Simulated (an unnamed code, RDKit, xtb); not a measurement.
# C6H4O2: which of the isomers drawn lies lowest?

Which of a sample of isomers of C6H4O2 is the most stable in the gas at 298.15 K, and what are its properties? The sample is small against all isomers, and the most stable one of this formula need not be in it.

The funnel: GFN2-xTB relaxations, single points with a density functional, relaxations at B3LYP/def2-SVP, harmonic vibrations (at GFN2-xTB), and a last energy at a higher level. All values are calculated.

## (1) Drawing up candidates

Isomers were taken from a list of plausible structures; this is a sample, not all of them. That gives 14 candidates.

Candidates are built by distance geometry, with a force field where one applies, in up to four conformers (letters a to d).

## (2) First filter: tight binding

All 29 starts are relaxed the same way. One of them, c272a (taken from a list of plausible isomers, embedded by distance geometry and MMFF94), in full:

Contents of start.xyz:

```xyz
12
c272a
C      2.609413    -3.571687    -0.189549
C      1.179508    -3.291507     0.000306
C      0.747036    -2.020556    -0.011259
C      0.332977    -0.939776    -0.016330
C     -0.120233     0.296418     0.001635
C     -0.969145     0.786662     1.043766
O      3.039383    -4.722974    -0.182245
O     -1.390259     1.903480     1.086194
H      3.283873    -2.707495    -0.258290
H      0.515324    -4.110322     0.039869
H      0.176679     1.014941    -0.774445
H     -1.280709     0.070139     1.831957
```

On the command line:

```console
$ xtb start.xyz --gfn 2 --opt
```

Output, cut to the lines that bear on the results:

```text
* xtb version 6.7.1
[...]
          :  # basis functions                  36          :
[...]
          :  # electrons                        40          :
[...]
          :  Hamiltonian                  GFN2-xTB          :
[...]
          :  net charge                          0          :
          :  unpaired electrons                  0          :
[...]
   *** convergence criteria satisfied after 12 iterations ***
[...]
   *** GEOMETRY OPTIMIZATION CONVERGED AFTER 18 ITERATIONS ***
[...]
   *** convergence criteria satisfied after 3 iterations ***
[...]
         ::                     SUMMARY                     ::
         :::::::::::::::::::::::::::::::::::::::::::::::::::::
         :: total energy             -22.865842684981 Eh    ::
         :: gradient norm              0.000737157262 Eh/a0 ::
         :: HOMO-LUMO gap              1.610693270233 eV    ::
         ::.................................................::
         :: SCC energy               -23.233158587976 Eh    ::
         :: -> isotropic ES            0.042541363759 Eh    ::
         :: -> anisotropic ES         -0.001737574684 Eh    ::
         :: -> anisotropic XC          0.012933940660 Eh    ::
         :: -> dispersion             -0.007065554965 Eh    ::
         :: repulsion energy           0.367315902995 Eh    ::
         :: add. restraining           0.000000000000 Eh    ::
         :: total charge              -0.000000000000 e     ::
         :::::::::::::::::::::::::::::::::::::::::::::::::::::
[...]
        20        2.0000           -0.4143595             -11.2753 (HOMO)
        21                         -0.3551676              -9.6646 (LUMO)
[...]
     #   Z          covCN         q      C6AA      α(0)
     1   6          2.766     0.216    23.434     7.928
     2   6          2.887    -0.029    28.730     8.788
     3   6          1.972     0.007    30.895     8.976
     4   6          1.972     0.007    30.894     8.976
     5   6          2.887    -0.029    28.729     8.788
     6   6          2.766     0.216    23.435     7.928
     7   8          0.857    -0.313    20.023     5.999
     8   8          0.857    -0.313    20.027     6.000
     9   1          0.922     0.025     2.655     2.548
    10   1          0.925     0.095     1.834     2.118
    11   1          0.925     0.095     1.834     2.118
    12   1          0.922     0.025     2.653     2.547
[...]
     #   Z sym  total        # sym  WBO       # sym  WBO       # sym  WBO
 ---------------------------------------------------------------------------
     1   6      3.928 --     7      1.864     2      1.065     9      0.933
     2   6      3.945 --     3      1.683     1      1.065    10      0.937
                             5      0.177
     3   6      3.975 --     4      2.100     2      1.683
     4   6      3.975 --     3      2.100     5      1.683
     5   6      3.945 --     4      1.683     6      1.066    11      0.936
                             2      0.177
     6   6      3.928 --     8      1.863     5      1.066    12      0.933
     7   8      2.047 --     1      1.864
     8   8      2.047 --     6      1.863
     9   1      0.999 --     1      0.933
    10   1      0.989 --     2      0.937
    11   1      0.989 --     5      0.936
[...]
molecular dipole:
                 x           y           z       tot (Debye)
 q only:       -0.008      -0.005      -0.011
   full:       -0.010      -0.005      -0.014       0.045
molecular quadrupole (traceless):
[...]
          | TOTAL ENERGY              -22.865842684981 Eh   |
          | GRADIENT NORM               0.000737157262 Eh/α |
          | HOMO-LUMO GAP               1.610693270233 eV   |
           -------------------------------------------------
[...]
```

## (3) Distinct minima at GFN2-xTB

29 of the 29 relaxations converged. 29 distinct structures remain, the lowest 22 here:

| label | start | SMILES after | spin | energy (kcal/mol) |
| --- | --- | --- | --- | --- |
| c322a | drawn | O=C1C=CC(=O)C=C1 | singlet | 0.0 |
| c712a | drawn | C#CC1=CCC(=O)O1 | singlet | 1.6 |
| c984a | drawn | C#CC1=CC(=O)OC1 | singlet | 2.4 |
| c785a | drawn | C#CC1=COC=CO1 | singlet | 29.8 |
| c790a | drawn | C#CC=C=CC(=O)O | singlet | 36.0 |
| c790b | drawn | C#CC=C=CC(=O)O | singlet | 36.0 |
| c495a | drawn | C#CC(=C=C)C(=O)O | singlet | 37.0 |
| c243a | drawn | C#CC=C(C=O)C=O | singlet | 43.2 |
| c243c | drawn | C#CC=C(C=O)C=O | singlet | 44.0 |
| c243b | drawn | C#CC=C(C=O)C=O | singlet | 44.3 |
| c971a | drawn | C#CC(=O)C(=C)C=O | singlet | 46.9 |
| c272a | drawn | O=CC=C=C=CC=O | singlet | 47.2 |
| c211a | drawn | C#CC1=C(C(=O)O)C1 | singlet | 47.3 |
| c971b | drawn | C#CC(=O)C(=C)C=O | singlet | 47.5 |
| c971c | drawn | C#CC(=O)C(=C)C=O | singlet | 47.9 |
| c965a | drawn | C=CC#CC(=O)C=O | singlet | 47.9 |
| c243d | drawn | C#CC=C(C=O)C=O | singlet | 48.0 |
| c965b | drawn | C=CC#CC(=O)C=O | singlet | 48.1 |
| c272b | drawn | O=CC=C=C=CC=O | singlet | 48.1 |
| c272c | drawn | O=CC=C=C=CC=O | singlet | 49.1 |
| c662a | drawn | C#CC(=O)C(=O)C=C | singlet | 49.1 |
| c265d | drawn | C#CC(=C=O)OC=C | singlet | 49.7 |

## (4) Single points on the low minima

A choice of the minima (the low ones first, few conformers of a pattern, up to a cap) and the lowest that fell apart get a single point at r2SCAN-D4/def2-SVP on the tight-binding geometry, and one at HF/STO-3G for comparison. The lowest singlets are also tried as triplets at the same geometry (label ending in t). The first, c322a:

Contents of input.yaml:

```yaml
crystal:
  periodic: [false, false, false]
  atoms:
    - {symbol: C, position_ang: [1.175438, -0.891741, 0.299612]}
    - {symbol: C, position_ang: [-0.146345, -1.530522, 0.143158]}
    - {symbol: C, position_ang: [-1.282186, -0.898347, 0.445403]}
    - {symbol: C, position_ang: [-1.298888, 0.486289, 0.958805]}
    - {symbol: C, position_ang: [0.022508, 1.127381, 1.109129]}
    - {symbol: C, position_ang: [1.158265, 0.495220, 0.806812]}
    - {symbol: O, position_ang: [2.208791, -1.466620, 0.024423]}
    - {symbol: O, position_ang: [-2.331920, 1.059827, 1.238691]}
    - {symbol: H, position_ang: [-0.137781, -2.544959, -0.230888]}
    - {symbol: H, position_ang: [-2.248849, -1.369124, 0.331472]}
    - {symbol: H, position_ang: [0.013231, 2.142546, 1.481373]}
    - {symbol: H, position_ang: [2.125005, 0.966685, 0.918203]}
basis:
  gaussian:
    orbitals: def2-SVP
hamiltonian:
  xc: {name: r2SCAN}
  dispersion: d4
scf:
  lower_state_search: "off"
```

On the command line:

```console
$ dft run input.yaml --threads 4 --pin off --max-ram 7830MiB --events-out events.jsonl --progress --plain --runs-dir runs
```

Output, cut to the lines that bear on the results:

```text
Warning: RAYON_NUM_THREADS=4 ignored (pool sized by the plan → 4); use --threads N
Functional definition: r2SCAN
  name "r2SCAN"
[...]
1466 factors; their error is unknown
[...]
mean field -10366.44554026 eV, -380.9598469753 hartree, gradient 4.9e-6 eV, S^2 0.000000; 0 other end points of the search recorded, 0 dependent functions left out
reference -10366.44554896 eV, -380.9598472950 hartree; 28, 28 occupied and 104, 104 virtual orbitals, 1466 factors
Total energy: -10366.52863847 eV, -380.9629007784 hartree
Checks for a lower state left out: stability, starts, cluster_reference, orbital_swaps, neighbouring_geometries, increment
```

Wall time 1.6 s (4 threads of Arm Neoverse V1, shared host); peak memory 0.17 GiB.

Relative energies in kcal/mol, each column from its lowest structure that stays in one piece:

| label | SMILES | spin | GFN2-xTB | HF/STO-3G | r2SCAN-D4/def2-SVP |
| --- | --- | --- | --- | --- | --- |
| c322a | O=C1C=CC(=O)C=C1 | singlet | 0.0 | 0.0 | 0.0 |
| c984a | C#CC1=CC(=O)OC1 | singlet | 2.4 | 12.3 | 24.6 |
| c712a | C#CC1=CCC(=O)O1 | singlet | 1.6 | 11.6 | 29.3 |
| c322at | O=C1C=CC(=O)C=C1 | triplet | – | – | 37.1 |
| c785a | C#CC1=COC=CO1 | singlet | 29.8 | 38.7 | 71.7 |
| c984at | C#CC1=CC(=O)OC1 | triplet | – | – | 95.9 |
| c712at | C#CC1=CCC(=O)O1 | triplet | – | – | 98.9 |

## (5) Relaxing the best candidates

3 candidates are relaxed at B3LYP/def2-SVP (chosen among the lowest in one piece). The first, c322a:

input.yaml, as its differences from that of step 4:

```diff
@@ -18,6 +18,7 @@
     orbitals: def2-SVP
-hamiltonian:
-  xc: {name: r2SCAN}
-  dispersion: d4
+relax:
+  f_tol: 0.006
 scf:
   lower_state_search: "off"
+hamiltonian:
+  xc: {name: B3LYP}
```

On the command line:

```console
$ dft run input.yaml --threads 4 --pin off --max-ram 7830MiB --events-out events.jsonl --progress --plain --runs-dir runs
```

Output, cut to the lines that bear on the results:

```text
Warning: RAYON_NUM_THREADS=4 ignored (pool sized by the plan → 4); use --threads N
[...]
Functional definition: B3LYP
  name "B3LYP"
[...]
1502 factors; integrals over basis functions are off by at most 3.3e-4 eV
[...]
mean field -10372.18603048 eV, -381.1708060998 hartree, gradient 2.0e-6 eV, S^2 0.000000; 0 other end points of the search recorded, 0 dependent functions left out
[...]
reference -10372.18625588 eV, -381.1708143832 hartree; 28, 28 occupied and 104, 104 virtual orbitals, 1502 factors
relax step   1: F+E_penalty+E_count = -10372.18603048 eV  Δ(F+E_penalty+E_count) = +0.000e0 eV  max|allowed force component| = 4.252e-1 eV/Å  Δτ_max = 0.0000 Å  (16 SCF iters, accepted)
[...]
relax step   4: F+E_penalty+E_count = -10372.22432563 eV  Δ(F+E_penalty+E_count) = -1.314e-3 eV  max|allowed force component| = 3.826e-2 eV/Å  Δτ_max = 0.0139 Å  (22 SCF iters, accepted)
[...]
Atom 3 at    -1.296919     0.485561     0.957011 Å, force     0.002060    -0.001246    -0.000659 eV/Å
Atom 4 at     0.028473     1.145678     1.116768 Å, force     0.003509    -0.003250    -0.001357 eV/Å
Atom 5 at     1.173232     0.508365     0.811203 Å, force    -0.004804     0.001569     0.000497 eV/Å
Atom 6 at     2.210158    -1.466895     0.020889 Å, force     0.002418    -0.001224    -0.001002 eV/Å
Atom 7 at    -2.333897     1.062693     1.234308 Å, force    -0.002668     0.001649     0.000429 eV/Å
Atom 8 at    -0.129772    -2.574971    -0.240923 Å, force     0.000319    -0.001203    -0.000585 eV/Å
Atom 9 at    -2.280024    -1.377866     0.332973 Å, force    -0.001347    -0.000386     0.000184 eV/Å
Atom 10 at     0.005967     2.171187     1.494992 Å, force    -0.000300     0.001147     0.000703 eV/Å
Atom 11 at     2.156218     0.974082     0.921083 Å, force     0.001340     0.000344    -0.000031 eV/Å
Dipole moment:    -0.000019     0.000105    -0.000270 e Å
Checks for a lower state left out: stability, starts, cluster_reference, orbital_swaps, neighbouring_geometries, increment
```

Run time: 9 s. Hardware: 4 threads of Arm Neoverse V1, shared host; peak memory 0.33 GiB.

Energy change by step (eV): 0.0000, -0.0354, -0.0370, -0.0383, -0.0385.

After the run. Bond lengths: C1–C2 1.489 Å, C2–C3 1.345 Å, C3–C4 1.489 Å, C4–C5 1.489 Å, C1–C6 1.489 Å, C5–C6 1.345 Å, C1–O7 1.219 Å, C4–O8 1.219 Å, C2–H9 1.093 Å, C3–H10 1.093 Å, C5–H11 1.093 Å, C6–H12 1.093 Å. Some angles: C1–C2–C3 121.5°, C2–C1–C6 116.9°, C2–C1–O7 121.5°, C6–C1–O7 121.5°, C2–C3–C4 121.5°, C3–C4–C5 116.9°, C3–C4–O8 121.5°, C5–C4–O8 121.5°, C4–C5–C6 121.5°, C1–C6–C5 121.5°.

## (6) Ranking at B3LYP/def2-SVP

| label | spin | r2SCAN-D4/def2-SVP (kcal/mol) | B3LYP/def2-SVP, relaxed (kcal/mol) | time |
| --- | --- | --- | --- | --- |
| c322a | singlet | 0.0 | 0.0 | 9 s |
| c984a | singlet | 24.6 | 24.4 | 17 s |
| c712a | singlet | 29.3 | 28.4 | 15 s |

c322a: Bond lengths: C1–C2 1.489 Å, C2–C3 1.345 Å, C3–C4 1.489 Å, C4–C5 1.489 Å, C1–C6 1.489 Å, C5–C6 1.345 Å, C1–O7 1.219 Å, C4–O8 1.219 Å, C2–H9 1.093 Å, C3–H10 1.093 Å, C5–H11 1.093 Å, C6–H12 1.093 Å. Some angles: C1–C2–C3 121.5°, C2–C1–C6 116.9°, C2–C1–O7 121.5°, C6–C1–O7 121.5°, C2–C3–C4 121.5°, C3–C4–C5 116.9°, C3–C4–O8 121.5°, C5–C4–O8 121.5°, C4–C5–C6 121.5°, C1–C6–C5 121.5°.

c984a: Bond lengths: C1–C2 1.215 Å, C2–C3 1.418 Å, C3–C4 1.349 Å, C4–C5 1.484 Å, C3–C6 1.516 Å, C5–O7 1.197 Å, C5–O8 1.376 Å, C6–O8 1.415 Å, C1–H9 1.075 Å, C4–H10 1.088 Å, C6–H11 1.104 Å, C6–H12 1.104 Å. Some angles: C1–C2–C3 178.1°, C2–C3–C4 129.3°, C2–C3–C6 122.8°, C4–C3–C6 107.9°, C3–C4–C5 108.9°, C4–C5–O7 129.9°, C4–C5–O8 107.2°, O7–C5–O8 122.9°, C3–C6–O8 105.2°, C5–O8–C6 110.7°.

c712a: Bond lengths: C1–C2 1.213 Å, C2–C3 1.420 Å, C3–C4 1.348 Å, C4–C5 1.496 Å, C5–C6 1.528 Å, C6–O7 1.192 Å, C3–O8 1.391 Å, C6–O8 1.383 Å, C1–H9 1.074 Å, C4–H10 1.088 Å, C5–H11 1.104 Å, C5–H12 1.104 Å. Some angles: C1–C2–C3 179.8°, C2–C3–C4 130.4°, C2–C3–O8 116.6°, C4–C3–O8 112.9°, C3–C4–C5 107.8°, C4–C5–C6 102.7°, C5–C6–O7 130.0°, C5–C6–O8 107.7°, O7–C6–O8 122.2°, C3–O8–C6 108.8°.

(Part 1 of 2 ends here.)
